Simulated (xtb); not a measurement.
# doublet C2HCl2In+: a chain of runs

Wanted: a structure relaxation (doublet C2HCl2In+, GFN1-xTB), then vibrational wavenumbers (doublet C2HCl2In+, GFN1-xTB) of C2HCl2In. 

The results are computed with xtb 6.7.1.

3 further runs of the same task are left out: 3 set aside as unsound or not needed.

## Step 1: The system as given

The species is C2HCl2In+ (6 atoms), meant as a doublet with charge +1. SMILES of the parent species: `C#[C][In]([Cl])[Cl]`. Geometry: a GFN2-xTB relaxation, a rough one for these elements and not checked as a minimum. That shape belongs to the parent species and isn't relaxed for this state. The run starts from this shape.

Bond lengths: C1–C2 1.203 Å, C2–In3 2.141 Å, In3–Cl4 2.293 Å, In3–Cl5 2.293 Å, C1–H6 1.056 Å. Angles: C1–C2–In3 177.5°, C2–In3–Cl4 122.6°, C2–In3–Cl5 121.8°, Cl4–In3–Cl5 115.6°, C2–C1–H6 174.2°.

## Step 2: A structure relaxation at GFN1-xTB (ALPB methanol) (run 1)

Contents of struc.xyz:

```xyz
6
start
C     -0.097490     0.224130     2.090450
C      0.005030     0.067810     0.902550
In     0.109340    -0.158880    -1.223980
Cl    -0.387680    -2.130700    -2.283140
Cl     0.654170     1.593150    -2.599910
H     -0.283360     0.404500     3.114030
```

Run with:

```sh
$ xtb struc.xyz --molden --alpb methanol -c 1 -u 1 --gfn 1 --opt vtight > struc.out
```

Log:

```text
* xtb version 6.7.1
[...]
      * Solvation model:               ALPB
        Solvent                        methanol
[...]
        Solvent mass                       3.2040E+01 g/mol
[...]
          :  # basis functions                  40          :
[...]
          :  # electrons                        25          :
[...]
          :  Hamiltonian                  GFN1-xTB          :
[...]
          :  net charge                          1          :
          :  unpaired electrons                  1          :
[...]
   *** convergence criteria satisfied after 13 iterations ***
[...]
   *** GEOMETRY OPTIMIZATION CONVERGED AFTER 15 ITERATIONS ***
[...]
   *** convergence criteria satisfied after 3 iterations ***
[...]
         ::                     SUMMARY                     ::
         :::::::::::::::::::::::::::::::::::::::::::::::::::::
         :: total energy             -14.326068673047 Eh    ::
         :: total w/o Gsasa/hb       -14.313424627326 Eh    ::
         :: gradient norm              0.000108589288 Eh/a0 ::
         :: HOMO-LUMO gap              5.126534371308 eV    ::
         ::.................................................::
         :: SCC energy               -14.475388425821 Eh    ::
         :: -> electrostatic           0.084319017487 Eh    ::
         :: -> Gsolv                  -0.075214608276 Eh    ::
         ::    -> Gelec               -0.062570562555 Eh    ::
         ::    -> Gsasa               -0.016508319511 Eh    ::
         ::    -> Ghb                 -0.000511117582 Eh    ::
         ::    -> Gshift               0.004375391373 Eh    ::
         :: repulsion energy           0.151671955871 Eh    ::
         :: dispersion energy         -0.002352203097 Eh    ::
         :: halogen bond corr.         0.000000000000 Eh    ::
[...]
        13        1.2536           -0.5021002             -13.6628 (HOMO)
        14                         -0.3137036              -8.5363 (LUMO)
[...]
     #   Z sym  total        # sym  WBO       # sym  WBO       # sym  WBO
 ---------------------------------------------------------------------------
     1   6 C    3.957 --     2 C    2.924     6 H    0.945
     2   6 C    3.857 --     1 C    2.924     3 In   0.641     4 Cl   0.145
                             5 Cl   0.142
     3  49 In   2.365 --     4 Cl   0.835     5 Cl   0.830     2 C    0.641
     4  17 Cl   1.249 --     3 In   0.835     5 Cl   0.251     2 C    0.145
     5  17 Cl   1.241 --     3 In   0.830     4 Cl   0.251     2 C    0.142
     6   1 H    0.957 --     1 C    0.945
 ---------------------------------------------------------------------------
[...]
          | TOTAL ENERGY              -14.326068673047 Eh   |
          | GRADIENT NORM               0.000108589288 Eh/α |
          | HOMO-LUMO GAP               5.126534371308 eV   |
           -------------------------------------------------
[...]
```

Standard error:

```text
normal termination of xtb
```

It also wrote xtbopt.xyz:

```text
6
 energy: -14.326068673047 gnorm: 0.000108589288 xtb: 6.7.1
C           -0.14559761426658        0.25177529286383        2.07995436443360
C           -0.05599235060361        0.10070711396384        0.89168348842248
In           0.09618209962806       -0.15675156172738       -1.20506534934750
Cl          -0.36288572420867       -2.17089294623147       -2.27953836006466
Cl           0.69285156198191        1.59723619055503       -2.61752611446510
H           -0.22454797253111        0.37793591057616        3.13049197102118
```

It took 0.11 s on 1 thread of AMD EPYC 9R45 (Zen 5), shared host.

The path in brief:

```tsv
step	energy from the first frame kept (eV)
0	0.0000
1	-0.0113
2	-0.0190
3	-0.0203
4	-0.0215
5	-0.0221
6	-0.0224
7	-0.0227
8	-0.0229
9	-0.0231
10	-0.0231
11	-0.0231
12	-0.0231
13	-0.0231
14	-0.0231
```

After the run. Bond lengths: C1–C2 1.201 Å, C2–In3 2.118 Å, In3–Cl4 2.329 Å, In3–Cl5 2.330 Å, C1–H6 1.061 Å. Angles: C1–C2–In3 179.7°, C2–In3–Cl4 123.2°, C2–In3–Cl5 121.8°, Cl4–In3–Cl5 115.0°, C2–C1–H6 179.6°.

## Step 3: Cation: vibrational wavenumbers at GFN1-xTB (ALPB methanol) (run 2)

Contents of xtb.inp:

```
$thermo
   temp=273.15,298.15,350.0
$end
```

Contents of geom.xyz:

```xyz
6

C     -0.14560     0.25178     2.07995
C     -0.05599     0.10071     0.89168
In     0.09618    -0.15675    -1.20506
Cl    -0.36289    -2.17089    -2.27954
Cl     0.69285     1.59724    -2.61753
H     -0.22455     0.37794     3.13049
```

Run with:

```sh
$ xtb geom.xyz --molden --hess --chrg 1 --uhf 1 -I xtb.inp --alpb methanol --gfn 1 --parallel 1 > geom.out 2> xtb.err
```

Log (excerpt; [...] marks lines left out):

```text
* xtb version 6.7.1
[...]
      * Solvation model:               ALPB
        Solvent                        methanol
[...]
        Solvent mass                       3.2040E+01 g/mol
[...]
          :  # basis functions                  40          :
[...]
          :  # electrons                        25          :
[...]
          :  Hamiltonian                  GFN1-xTB          :
[...]
          :  net charge                          1          :
          :  unpaired electrons                  1          :
[...]
   *** convergence criteria satisfied after 12 iterations ***
[...]
         ::                     SUMMARY                     ::
         :::::::::::::::::::::::::::::::::::::::::::::::::::::
         :: total energy             -14.326068673144 Eh    ::
         :: total w/o Gsasa/hb       -14.313424629569 Eh    ::
         :: gradient norm              0.000107907053 Eh/a0 ::
         :: HOMO-LUMO gap              5.126545005150 eV    ::
         ::.................................................::
         :: SCC energy               -14.475388437738 Eh    ::
         :: -> electrostatic           0.084318972219 Eh    ::
         :: -> Gsolv                  -0.075214602705 Eh    ::
         ::    -> Gelec               -0.062570559130 Eh    ::
         ::    -> Gsasa               -0.016508318623 Eh    ::
         ::    -> Ghb                 -0.000511116324 Eh    ::
         ::    -> Gshift               0.004375391373 Eh    ::
         :: repulsion energy           0.151671968082 Eh    ::
         :: dispersion energy         -0.002352203489 Eh    ::
         :: halogen bond corr.         0.000000000000 Eh    ::
[...]
        13        1.2537           -0.5021004             -13.6628 (HOMO)
        14                         -0.3137033              -8.5363 (LUMO)
[...]
          | TOTAL ENERGY              -14.326068674440 Eh   |
          | TOTAL ENTHALPY            -14.296745766332 Eh   |
          | TOTAL FREE ENERGY         -14.350875755807 Eh   |
          | GRADIENT NORM               0.000107911252 Eh/α |
[...]
```

Standard error:

```text
normal termination of xtb
```

It also wrote vibspectrum:

```text
$vibrational spectrum
#  mode     symmetry     wave number   IR intensity    selection rules
#                         cm**(-1)      (km*mol⁻¹)        IR
     1                      -0.00         0.00000          -
     2                      -0.00         0.00000          -
     3                      -0.00         0.00000          -
     4                       0.00         0.00000          -
     5                       0.00         0.00000          -
     6                       0.00         0.00000          -
     7        a             28.60         0.09569         YES
     8        a             45.91         1.09520         YES
     9        a             51.57         1.23142         YES
    10        a            190.28         3.21096         YES
    11        a            194.51        11.25922         YES
    12        a            295.91         2.19439         YES
    13        a            328.41         0.45095         YES
    14        a            414.33         0.98981         YES
    15        a            449.28        13.20419         YES
    16        a            489.45         0.47124         YES
    17        a           2168.88        17.91856         YES
    18        a           3308.64        97.54515         YES
$end
```

Run time: 0.2 s. Hardware: 1 thread of AMD EPYC 9R45 (Zen 5), shared host.

## Step 4: Summary of results

| quantity | value |
| --- | --- |
| run 1, GFN1-xTB: total energy at the end | -14.32607 Eh |
| run 1, GFN1-xTB: HOMO energy (partly filled) | -13.66 eV |
| run 1, GFN1-xTB: LUMO energy | -8.54 eV |
| run 1, GFN1-xTB: dispersion energy | -6.18 kJ/mol |
| run 1, GFN1-xTB: solvent term in the energy | -197.5 kJ/mol |
| cation: total energy | -14.32607 Eh |
| cation: HOMO energy (partly filled) | -13.66 eV |
| cation: LUMO energy | -8.54 eV |
| cation: dispersion energy | -6.18 kJ/mol |
| cation: solvent term in the energy | -197.5 kJ/mol |
| cation: lowest harmonic wavenumber | 29 cm⁻¹ |
| cation: highest harmonic wavenumber | 3309 cm⁻¹ |
| cation: zero-point energy | 47.6 kJ/mol |

What this shows: The optimisation (run 1, GFN1-xTB) took 15 steps and changed the energy by -0.023 eV. All 12 modes (cation) are real, though the softest (29 cm⁻¹) is within numerical noise. Mulliken charges (cation) run from +0.00 on C1 to +0.63 on In3.
